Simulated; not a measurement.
# Mg8Si4O16 slab, Mg8Si4H4CO16 slab: relaxing the atoms, phonons and single point, part 2 of 3

The task, for Mg8Si4O16 slab, Mg8Si4H4CO16 slab: 6 runs in a chain (relaxing the atoms, phonons and single point).

DFT PBE+D3(BJ), scalar-relativistic, plane waves, PAW, and further levels as typed in the inputs. Earlier steps stand in the parts before.

### 3 Relaxing the atoms: Mg8Si4H4CO16 slab

It takes the final geometry of step 2: C, H, H, H, H added; 1 atom is moved.

Input file input.yaml:

```yaml
crystal:
  lattice:
    - [4.756, 0.0, 0.0]
    - [0.0, 5.98, 0.0]
    - [0.0, 0.0, 26.6476564]
  atoms:
    - { symbol: Mg, position: [0.0, 0.0, 0.4042411099] }
    - { symbol: Mg, position: [0.5092164447, 0.008619013, 0.596025518] }
    - { symbol: Mg, position: [0.0, 0.5, 0.4042411099] }
    - { symbol: Mg, position: [0.5092164447, 0.491380987, 0.596025518] }
    - { symbol: Mg, position: [0.9971337144, 0.25, 0.5112925819] }
    - { symbol: Mg, position: [0.4898508953, 0.75, 0.4886220587] }
    - { symbol: Mg, position: [0.0463342998, 0.75, 0.6653676102] }
    - { symbol: Mg, position: [0.5085, 0.25, 0.3189773942] }
    - { symbol: Si, position: [0.4265, 0.25, 0.4402464526] }
    - { symbol: Si, position: [0.9248422428, 0.75, 0.557250995] }
    - { symbol: Si, position: [0.5735, 0.75, 0.3682357673] }
    - { symbol: Si, position: [0.0852838739, 0.25, 0.6341141982] }
    - { symbol: O, position: [0.7659, 0.25, 0.4393271672] }
    - { symbol: O, position: [0.2651809299, 0.75, 0.5614694501] }
    - { symbol: O, position: [0.2341, 0.75, 0.3691550526] }
    - { symbol: O, position: [0.7487973144, 0.25, 0.6280802217] }
    - { symbol: O, position: [0.2338969231, 0.25, 0.5764476319] }
    - { symbol: O, position: [0.7216, 0.75, 0.4245036911] }
    - { symbol: O, position: [0.7673482568, 0.75, 0.6143001813] }
    - { symbol: O, position: [0.2784, 0.25, 0.3839785288] }
    - { symbol: O, position: [0.2775, 0.0331, 0.4667142098] }
    - { symbol: O, position: [0.7761689577, 0.9686656647, 0.5314332535] }
    - { symbol: O, position: [0.7225, 0.5331, 0.34176801] }
    - { symbol: O, position: [0.2247759054, 0.473713711, 0.6598341661] }
    - { symbol: O, position: [0.7225, 0.9669, 0.34176801] }
    - { symbol: O, position: [0.2247759054, 0.026286289, 0.6598341661] }
    - { symbol: O, position: [0.2775, 0.4669, 0.4667142098] }
    - { symbol: O, position: [0.7761689577, 0.5313343353, 0.5314332535] }
    - { symbol: C, position: [0.0169104289, 0.7600334448, 0.7710868112] }
    - { symbol: H, position: [0.0085, 0.75, 0.8121786049] }
    - { symbol: H, position: [0.2255660219, 0.75, 0.7573895466] }
    - { symbol: H, position: [-0.1000339316, 0.8995071328, 0.7573895466] }
    - { symbol: H, position: [-0.1000311696, 0.600491599, 0.7573895466] }
scf:
  occupations: { method: gaussian, width: 0.02 }
output:
  forces: true
hamiltonian:
  xc: pbe
  dispersion: d3bj
kpoints:
  mp_grid: { grid: [4, 3, 1] }
efield:
  axis: 3
  dipole_correction: true
relax:
  f_tol: 0.01
  max_steps: 90
  constraints: [{ sites: [0, 2, 7, 8, 10, 12, 14, 17, 19, 20, 22, 24, 26] }]
```

Started as:

```console
> dft run input.yaml --threads 8 --pin off --max-ram 12288MiB --backend cpu --events-out ev --progress --plain --runs-dir out
```

The log of the run:

```text
Warning: RAYON_NUM_THREADS=8 ignored (pool sized by the plan → 8); use --threads N
Engine: dft, aarch64-unknown-linux-gnu
Pseudopotentials: kind: paw
Pseudopotential: Mg, paw, valence charge 10, recommended cutoff 420 eV (normal), Mg.paw
Pseudopotential: Si, paw, valence charge 4, recommended cutoff 420 eV (normal), Si.paw
Pseudopotential: O, paw, valence charge 6, recommended cutoff 420 eV (normal), O.paw
Pseudopotential: C, paw, valence charge 4, recommended cutoff 420 eV (normal), C.paw
Pseudopotential: H, paw, valence charge 1, recommended cutoff 420 eV (normal), H.paw
Functional definition: PBE
  parameter kappa = 0.804
  parameter beta = 0.06672455060314922
  exchange = pbe_x(kappa = kappa, mu = beta*pi^2/3)
  correlation = pbe_c(beta = beta)
Crystal: 33 atoms, lattice volume = 757.883 Å³
Basis set: ecut = 420 eV, 14745 PW (Γ), exchange–correlation on 64×80×360 points (8 copies of the dense FFT grid, shifted against one another)
Bands: 133, of which v1, the nominal top of the filled ones, is band 100 counted from 1 (99 counted from 0)
Symmetry: 1 space group operations
Space group: P1 (ITA 1), of the structure as read, at distance tolerance 9.1e-5 Å
k-points: 7 of 12 (time reversal used)
Non-local potential: Mg, projectors of the file, l = 0: 3, l = 1: 2, l = 2: 1
Non-local potential: Si, projectors of the file, l = 0: 2, l = 1: 2, l = 2: 2
Non-local potential: O, projectors of the file, l = 0: 2, l = 1: 2, l = 2: 1
Non-local potential: C, projectors of the file, l = 0: 2, l = 1: 2, l = 2: 1
Non-local potential: H, projectors of the file, l = 0: 2, l = 1: 1
PAW form: soft (Blöchl's): semilocal exchange-correlation on the pseudo side does not see the compensation charge
PAW one-centre angular grid: Mg, 110 points (default); XC on 64 Gauss nodes
PAW one-centre angular grid: Si, 110 points (default); XC on 64 Gauss nodes
PAW one-centre angular grid: O, 110 points (default); XC on 64 Gauss nodes
PAW one-centre angular grid: C, 110 points (default); XC on 64 Gauss nodes
PAW one-centre angular grid: H, 110 points (default); XC on 64 Gauss nodes
Initial density: superposition of atomic densities (neutral atoms: chi_scale 0, normalization atom), corrected by the library's trained network
Initial wavefunctions: pseudopotential atomic-orbital guess
Functional: x = pbe(κ = 0.804, μ = 0.2195149727645171), c = pbe(β = 0.06672455060314922)
SCF iter   1: F=—  HF=-27367.985464 eV  |F-HF|=—  |Δ(HF+E_count)|=         —  Δρ=1.67e-3  dr2=1.01e-1  ethr=1.77e-3  p=-0.262 e·Å  D=-6.25e-2 V/Å  ΔV_dip=1.66 eV  dr2_dipole=3.73e-3  V_vac-E_F(+/−)=4.76/3.09 eV  ⟨swp⟩=7.4  Hψ=4122  notcnv=0  defer=102
efield: sawtooth ramp at fractional position 0.0156 (placed from the atoms, in the widest stretch of the axis that holds none; the zero of the levels goes with the place), width 0.1000; the density the first Hamiltonian is built on has a dipole p = -0.262 e·Å; the dipole correction subtracts the counter field D = -6.25e-2 V/Å, which shifts the + side's vacuum level by +1.66 eV against the − side's; the planar-averaged density in the ramp window peaks in size at 4.1e-5 e/Å³
preconditioner: auto → Resta (q_TF=auto, 2.185 Å⁻¹)  ε∞=2.3  [insulator: Δε(μ)=2.002 eV  Ē_g=14.032 eV  σ=0.020 eV  W_gap=1.00  n_scr=136 (ndim 8)  ℏωp=15.7 eV  f_vac=0.548  D(μ)=0.00/eV (n_scr^D=0)  ε∞_Penn≈2.3  vacuum switching on, ρ_ref=1.4e-2 e/Å³]
SCF iter   2: F=—  HF=-27367.964360 eV  |F-HF|=—  |Δ(HF+E_count)|=   2.11e-2  Δρ=1.12e-3  dr2=1.30e-2  ethr=5.04e-5  p=-0.200 e·Å  D=-4.77e-2 V/Å  ΔV_dip=1.27 eV  dr2_dipole=3.97e-4  V_vac-E_F(+/−)=4.18/2.91 eV  ⟨swp⟩=3.0  Hψ=1507  notcnv=0  defer=185
SCF iter   3: F=—  HF=-27367.964835 eV  |F-HF|=—  |Δ(HF+E_count)|=   4.75e-4  Δρ=5.79e-4  dr2=2.61e-3  ethr=6.52e-6  p=-0.170 e·Å  D=-4.07e-2 V/Å  ΔV_dip=1.08 eV  dr2_dipole=1.18e-5  V_vac-E_F(+/−)=3.88/2.80 eV  ⟨swp⟩=3.0  Hψ=1294  notcnv=0  defer=185
SCF iter   4: F=—  HF=-27367.965101 eV  |F-HF|=—  |Δ(HF+E_count)|=   2.66e-4  Δρ=2.26e-4  dr2=3.17e-4  ethr=1.31e-6  p=-0.163 e·Å  D=-3.89e-2 V/Å  ΔV_dip=1.04 eV  dr2_dipole=3.15e-7  V_vac-E_F(+/−)=3.80/2.76 eV  ⟨swp⟩=2.6  Hψ=1481  notcnv=0  defer=183
SCF iter   5: F=—  HF=-27367.965199 eV  |F-HF|=—  |Δ(HF+E_count)|=   9.86e-5  Δρ=1.13e-4  dr2=7.48e-5  ethr=1.58e-7  p=-0.163 e·Å  D=-3.88e-2 V/Å  ΔV_dip=1.03 eV  dr2_dipole=2.76e-8  V_vac-E_F(+/−)=3.78/2.74 eV  ⟨swp⟩=2.7  Hψ=1303  notcnv=0  defer=183
SCF iter   6: F=—  HF=-27367.965183 eV  |F-HF|=—  |Δ(HF+E_count)|=   1.63e-5  Δρ=2.02e-5  dr2=2.52e-6  ethr=3.74e-8  p=-0.162 e·Å  D=-3.87e-2 V/Å  ΔV_dip=1.03 eV  dr2_dipole=2.24e-8  V_vac-E_F(+/−)=3.77/2.74 eV  ⟨swp⟩=2.0  Hψ=1350  notcnv=0  defer=183
SCF iter   7: F=-27367.965187 eV  HF=-27367.965186 eV  |F-HF|=6.99e-7  |Δ(HF+E_count)|=   3.52e-6  Δρ=9.24e-6  dr2=4.44e-7  ethr=1.25e-9  p=-0.162 e·Å  D=-3.88e-2 V/Å  ΔV_dip=1.03 eV  dr2_dipole=4.46e-10  V_vac-E_F(+/−)=3.77/2.74 eV  ⟨swp⟩=4.0  Hψ=2941  notcnv=0
SCF 1 converged in 7 iterations: F = -27367.965187 eV  dr2 = 4.44e-7
relax step   1: F+E_penalty+E_count = -27367.96518711 eV  Δ(F+E_penalty+E_count) = +0.000e0 eV  max|allowed force component| = 2.586e0 eV/Å  Δτ_max = 0.0000 Å  (7 SCF iters, dr2 threshold 2.50e-6 eV, accepted)
[... from here on, the SCF cycles and remarks between the steps are left out ...]
relax step   2: F+E_penalty+E_count = -27368.09507030 eV  Δ(F+E_penalty+E_count) = -1.299e-1 eV  max|allowed force component| = 9.048e-1 eV/Å  Δτ_max = 0.1948 Å  (5 SCF iters, dr2 threshold 1.00e-4 eV, accepted)
relax step   3: F+E_penalty+E_count = -27368.12251957 eV  Δ(F+E_penalty+E_count) = -2.745e-2 eV  max|allowed force component| = 1.469e-1 eV/Å  Δτ_max = 0.2000 Å  (6 SCF iters, dr2 threshold 5.12e-5 eV, accepted)
relax step   4: F+E_penalty+E_count = -27368.14065492 eV  Δ(F+E_penalty+E_count) = -1.814e-2 eV  max|allowed force component| = 1.712e-1 eV/Å  Δτ_max = 0.1950 Å  (6 SCF iters, dr2 threshold 1.35e-6 eV, accepted)
relax step   5: F+E_penalty+E_count = -27368.15759665 eV  Δ(F+E_penalty+E_count) = -1.694e-2 eV  max|allowed force component| = 1.696e-1 eV/Å  Δτ_max = 0.1951 Å  (6 SCF iters, dr2 threshold 1.83e-6 eV, accepted)
relax step   6: F+E_penalty+E_count = -27368.17699400 eV  Δ(F+E_penalty+E_count) = -1.940e-2 eV  max|allowed force component| = 8.732e-2 eV/Å  Δτ_max = 0.1950 Å  (5 SCF iters, dr2 threshold 2.82e-5 eV, accepted)
relax step   7: F+E_penalty+E_count = -27368.19716064 eV  Δ(F+E_penalty+E_count) = -2.017e-2 eV  max|allowed force component| = 4.376e-2 eV/Å  Δτ_max = 0.1995 Å  (6 SCF iters, dr2 threshold 2.02e-6 eV, accepted)
relax step   8: F+E_penalty+E_count = -27368.21705662 eV  Δ(F+E_penalty+E_count) = -1.990e-2 eV  max|allowed force component| = 4.085e-2 eV/Å  Δτ_max = 0.1961 Å  (7 SCF iters, dr2 threshold 4.81e-7 eV, accepted)
relax step   9: F+E_penalty+E_count = -27368.23654695 eV  Δ(F+E_penalty+E_count) = -1.949e-2 eV  max|allowed force component| = 5.289e-2 eV/Å  Δτ_max = 0.1954 Å  (7 SCF iters, dr2 threshold 4.19e-7 eV, accepted)
relax step  10: F+E_penalty+E_count = -27368.25442449 eV  Δ(F+E_penalty+E_count) = -1.788e-2 eV  max|allowed force component| = 7.450e-2 eV/Å  Δτ_max = 0.1934 Å  (6 SCF iters, dr2 threshold 2.44e-6 eV, accepted)
relax step  11: F+E_penalty+E_count = -27368.26996232 eV  Δ(F+E_penalty+E_count) = -1.554e-2 eV  max|allowed force component| = 9.289e-2 eV/Å  Δτ_max = 0.1933 Å  (6 SCF iters, dr2 threshold 5.55e-6 eV, accepted)
relax step  12: F+E_penalty+E_count = -27368.28140933 eV  Δ(F+E_penalty+E_count) = -1.145e-2 eV  max|allowed force component| = 8.279e-2 eV/Å  Δτ_max = 0.1942 Å  (6 SCF iters, dr2 threshold 8.63e-6 eV, accepted)
relax step  13: F+E_penalty+E_count = -27368.28605585 eV  Δ(F+E_penalty+E_count) = -4.647e-3 eV  max|allowed force component| = 6.958e-2 eV/Å  Δτ_max = 0.1950 Å  (6 SCF iters, dr2 threshold 5.44e-6 eV, accepted)
relax step  14: F+E_penalty+E_count = -27368.28647873 eV  Δ(F+E_penalty+E_count) = -4.229e-4 eV  max|allowed force component| = 5.793e-2 eV/Å  Δτ_max = 0.0208 Å  (5 SCF iters, dr2 threshold 3.42e-6 eV, accepted)
relax step  15: F+E_penalty+E_count = -27368.28670192 eV  Δ(F+E_penalty+E_count) = -2.232e-4 eV  max|allowed force component| = 3.466e-2 eV/Å  Δτ_max = 0.0159 Å  (5 SCF iters, dr2 threshold 2.33e-6 eV, accepted)
relax step  16: F+E_penalty+E_count = -27368.28678725 eV  Δ(F+E_penalty+E_count) = -8.532e-5 eV  max|allowed force component| = 5.652e-3 eV/Å  Δτ_max = 0.0056 Å  (5 SCF iters, dr2 threshold 4.30e-7 eV, accepted)
relax step  17: F+E_penalty+E_count = -27368.28678723 eV  Δ(F+E_penalty+E_count) = +1.080e-8 eV  max|allowed force component| = 5.681e-3 eV/Å  Δτ_max = 0.0000 Å  (2 SCF iters, accepted)
relax step  18: F+E_penalty+E_count = -27368.28681156 eV  Δ(F+E_penalty+E_count) = -2.433e-5 eV  max|allowed force component| = 2.818e-3 eV/Å  Δτ_max = 0.0104 Å  (5 SCF iters, accepted)
relax step  19: F+E_penalty+E_count = -27368.28686318 eV  Δ(F+E_penalty+E_count) = -5.162e-5 eV  max|allowed force component| = 1.654e-2 eV/Å  Δτ_max = 0.0413 Å  (6 SCF iters, accepted)
relax step  20: F+E_penalty+E_count = -27368.28688126 eV  Δ(F+E_penalty+E_count) = -1.808e-5 eV  max|allowed force component| = 1.286e-2 eV/Å  Δτ_max = 0.0161 Å  (5 SCF iters, accepted)
relax step  21: F+E_penalty+E_count = -27368.28689457 eV  Δ(F+E_penalty+E_count) = -1.331e-5 eV  max|allowed force component| = 2.592e-3 eV/Å  Δτ_max = 0.0168 Å  (5 SCF iters, dr2 threshold 1.00e-7 eV, accepted)
relax step  22: F+E_penalty+E_count = -27368.28689456 eV  Δ(F+E_penalty+E_count) = +1.326e-8 eV  max|allowed force component| = 2.562e-3 eV/Å  Δτ_max = 0.0000 Å  (2 SCF iters, accepted)
NSCF: frozen V_eff on 7 k-points
the band table was solved once a step of the walk had ended and its energy, with any forces and stress, was formed, with the checks that follow a solve (5542 applications of the Hamiltonian). They found nothing against the state; the energy, forces and stress were not computed again (output.eigenvalues in the input reference)
SCF converged after 2 iterations
Free energy (F): -27368.286895 eV
Harris-Foulkes:  -27368.286895 eV  (|F-HF|=2.55e-8)
Internal energy: -27368.286895 eV  (E = F + TS)
E sigma→0 (E₀):  -27368.286895 eV
Fermi energy:    0.817947 eV
Dipole field:    D = -0.037638 V/Å  (p = -0.157642 e·Å, saw-weighted, corrected)
Work function:   Φ+ = 3.7445 eV   Φ− = 2.7415 eV
Levels:          The Fermi level and band energies are counted from a zero that moves with the ramp; work functions are not
--- Per-component energies (eV) ---
  E_band       = -3939.741456
  E_kinetic    = 3797.469027
  E_local      = -220372.160862  (includes V_loc(G=0)·N_el)
  E_nonlocal   = 1659.437977
  E_hartree    = 106969.580148
  E_xc         = -1742.999776
  E_vxc        = -2132.478115  (∫ρ·V_xc dr)
  E_paw        = -7027.729425  (= ΣΔE_a)
  E_vpaw       = -819.828099  (= ΣTr[D̂ρ^β])
  E_aug_tail   = 0.034731  (compensation charges beyond the density's cutoff)
  E_efield     = 0.002967  (sawtooth field / dipole correction)
  E_vefield    = -11.372700  (∫n·V_field dr)
  E_ewald      = 89353.378418
  E_disp       = -5.300098  (pairwise vdW)
  E_smearing   = -0.000000  (= −TS)
  E_closure    = 0.000000  (closes the sum)
  Σ components = -27368.286895   (vs F -27368.286895, Δ=0.00e0)
--- Forces (eV/Å), atoms counted from 1 ---
  atom   1  Mg     0.01068665    -0.51511980    -0.21493566
  atom   2  Mg    -0.00058868     0.00018944    -0.00049634
  atom   3  Mg     0.01077363     0.51503153    -0.21453413
  atom   4  Mg    -0.00048339    -0.00016370     0.00025687
  atom   5  Mg     0.00010339     0.00015656     0.00000977
  atom   6  Mg     0.00042241    -0.00034767    -0.00041720
  atom   7  Mg     0.00049058     0.00025115    -0.00009489
  atom   8  Mg     1.14123840    -0.00000292     3.27198899
  atom   9  Si     0.45022445     0.00064585     0.38334233
  atom  10  Si    -0.00051089     0.00026156     0.00047614
  atom  11  Si    -0.45092814    -0.00002562    -0.64819753
  atom  12  Si    -0.00156383    -0.00001203     0.00057317
  atom  13  O      0.36124370    -0.00047828    -0.06170747
  atom  14  O      0.00039473    -0.00002579     0.00064977
  atom  15  O      0.23989174     0.00002810     0.41817266
  atom  16  O      0.00114960     0.00015106    -0.00020091
  atom  17  O      0.00014697     0.00003929    -0.00069155
  atom  18  O      0.39033087    -0.00001466     0.32388637
  atom  19  O      0.00049696    -0.00021619    -0.00013705
  atom  20  O     -0.36326578    -0.00010055    -1.39216519
  atom  21  O     -0.21158089    -0.19833119     0.16449564
  atom  22  O     -0.00013279    -0.00029024     0.00024463
  atom  23  O     -0.68382682    -2.08343728    -1.09737560
  atom  24  O      0.00028586    -0.00000149     0.00038463
  atom  25  O     -0.68382269     2.08342119    -1.09736887
  atom  26  O      0.00044387    -0.00006947     0.00005579
  atom  27  O     -0.21150113     0.19770664     0.16427903
  atom  28  O     -0.00013953     0.00053825    -0.00039541
  atom  29  C      0.00130850    -0.00014192    -0.00037366
  atom  30  H      0.00009018     0.00010838    -0.00069691
  atom  31  H     -0.00256249     0.00015046    -0.00155188
  atom  32  H      0.00056032    -0.00166795     0.00125445
  atom  33  H      0.00059582     0.00163571     0.00126455
  max |Σ_I F_I| component: 1.32e-4 eV/Å
--- Band table (eV; the first three rows and the last of 7) ---
  k-point 0: bands = ["-75.2636", "-73.3240", "-72.5623", "-72.5261", "-72.5244", "-72.5214", "-72.4978", "-72.4950", "-42.0712", "-42.0155", "-41.9335", "-40.1696", "-40.0783", "-40.0071", "-39.3491", "-39.3229", "-39.3194", "-39.3171", "-39.3033", "-39.2998", "-39.2986", "-39.2949", "-39.2836", "-39.2736", "-39.2695", "-39.2656", "-39.2644", "-39.2588", "-39.2567", "-39.2531", "-39.2364", "-39.2243", "-18.9037", "-18.7352", "-18.0679", "-18.0531", "-17.3381", "-17.2569", "-17.0503", "-16.9829", "-16.9365", "-16.7057", "-16.6517", "-16.6470", "-16.6170", "-16.5022", "-16.4759", "-16.3188", "-12.9479", "-6.3440", "-6.2531", "-5.7697", "-5.5830", "-5.4922", "-5.4020", "-5.3609", "-5.2397", "-5.1759", "-4.6488", "-4.6229", "-4.5465", "-4.4265", "-4.4219", "-4.1000", "-3.8040", "-3.7318", "-3.5187", "-3.2359", "-3.1191", "-3.0292", "-2.8509", "-2.7660", "-2.5620", "-2.5224", "-2.4971", "-2.3272", "-2.1159", "-1.9698", "-1.9671", "-1.9427", "-1.9325", "-1.8897", "-1.6958", "-1.5790", "-1.5522", "-1.3589", "-1.3384", "-1.2269", "-1.1514", "-1.1016", "-1.0854", "-1.0188", "-0.9801", "-0.9104", "-0.8307", "-0.7962", "-0.7909", "-0.6986", "-0.4846", "-0.2259", "1.7653", "3.6736", "3.9589", "4.7848", "5.0378", "5.6152", "5.9121", "6.0890", "6.3614", "6.6112", "6.8695", "7.2692", "7.3972", "7.5491", "7.7611", "8.1875", "8.1971", "8.2282", "8.3472", "8.4429", "8.5195", "8.5590", "8.6342", "8.7504", "8.9152", "8.9721", "9.1678", "9.2049", "9.2615", "9.5466", "9.6085", "9.8414", "9.8573"]
[... 3 lines left out ...]
--- Relaxed structure (22 steps of the walk, 22 accepted, 0 SCFs on fresh bases) ---
  F+E_penalty+E_count = -27368.28689456 eV   max|allowed force component| = 2.562e-3 eV/Å
  atoms:
    - { symbol: Mg, position: [0.0, 0.0, 0.4042411099] }
    - { symbol: Mg, position: [0.507801379531134, 0.007776460340757423, 0.5960470266682258] }
    - { symbol: Mg, position: [0.0, 0.49999999999999994, 0.4042411099] }
    - { symbol: Mg, position: [0.5077985716639316, 0.49208805755443785, 0.5960329617190595] }
    - { symbol: Mg, position: [0.9969905797048202, 0.24994458291670843, 0.5112655919905589] }
    - { symbol: Mg, position: [0.4897596639870983, 0.7499978145139031, 0.48864729200117185] }
    - { symbol: Mg, position: [0.03512712242931356, 0.749925874199702, 0.6671126921532742] }
    - { symbol: Mg, position: [0.5085, 0.24999999999999997, 0.3189773942] }
    - { symbol: Si, position: [0.42649999999999993, 0.24999999999999997, 0.4402464526] }
    - { symbol: Si, position: [0.9249360698064842, 0.7499378232764558, 0.5572567716365399] }
    - { symbol: Si, position: [0.5735, 0.7499999999999999, 0.3682357673] }
    - { symbol: Si, position: [0.08470857151103614, 0.2499323615210037, 0.6344998584360088] }
    - { symbol: O, position: [0.7659, 0.24999999999999997, 0.4393271672] }
    - { symbol: O, position: [0.2653804109103234, 0.7499455488166022, 0.5611604392877831] }
    - { symbol: O, position: [0.2341, 0.7499999999999999, 0.36915505260000003] }
    - { symbol: O, position: [0.7472594675200943, 0.249941322493662, 0.6289946452424622] }
    - { symbol: O, position: [0.2325338834072547, 0.24992207301714692, 0.5768171131298471] }
    - { symbol: O, position: [0.7216, 0.7499999999999999, 0.4245036911] }
    - { symbol: O, position: [0.7671728936109448, 0.7499403733586707, 0.6140515860393891] }
    - { symbol: O, position: [0.2784, 0.24999999999999997, 0.3839785288] }
    - { symbol: O, position: [0.2775, 0.0331, 0.4667142098] }
    - { symbol: O, position: [0.77621807504385, 0.9689110912641712, 0.5314651642231044] }
    - { symbol: O, position: [0.7225, 0.5331, 0.34176801] }
    - { symbol: O, position: [0.2228886692906974, 0.4748135189101378, 0.660143424172819] }
    - { symbol: O, position: [0.7225, 0.9669, 0.34176801] }
    - { symbol: O, position: [0.22285669760180488, 0.025058368900109766, 0.6601513709559353] }
    - { symbol: O, position: [0.2775, 0.4668999999999999, 0.4667142098] }
    - { symbol: O, position: [0.7762184092127021, 0.5309572479461888, 0.5314698008800136] }
    - { symbol: C, position: [-0.30820311874805584, 0.7494263991879828, 0.7388345764574747] }
    - { symbol: H, position: [-0.4368676862855409, 0.7495311104474904, 0.7729143998738534] }
    - { symbol: H, position: [-0.08808814830510746, 0.7487971639843257, 0.7518752874838545] }
    - { symbol: H, position: [-0.36021115731848746, 0.9015666841746893, 0.7174875851359162] }
    - { symbol: H, position: [-0.3612684620600539, 0.5978149681610151, 0.7173830901762026] }
```

Run time: 2.1 min. Hardware: 8 threads of Arm Neoverse V2, shared host; peak memory 3.3 GiB.

Step by step:

| step | E - E(step 1) (eV/cell) | largest force component (eV/Å) |
| --- | --- | --- |
| 1 | 0.0000 | 2.5858 |
| 2 | -0.1299 | 0.9048 |
| 3 | -0.1573 | 0.1469 |
| 4 | -0.1755 | 0.1712 |
| 5 | -0.1924 | 0.1696 |
| 6 | -0.2118 | 0.0873 |
| 7 | -0.2320 | 0.0438 |
| 8 | -0.2519 | 0.0408 |
| 9 | -0.2714 | 0.0529 |
| 10 | -0.2892 | 0.0745 |
| 11 | -0.3048 | 0.0929 |
| 12 | -0.3162 | 0.0828 |
| 13 | -0.3209 | 0.0696 |
| 14 | -0.3213 | 0.0579 |
| 15 | -0.3215 | 0.0347 |
| 16 | -0.3216 | 0.0057 |
| 17 | -0.3216 | 0.0057 |
| 18 | -0.3216 | 0.0028 |
| 19 | -0.3217 | 0.0165 |
| 20 | -0.3217 | 0.0129 |
| 21 | -0.3217 | 0.0026 |
| 22 | -0.3217 | 0.0026 |

Step 1 is the start.

(Part 2 of 3 ends here.)
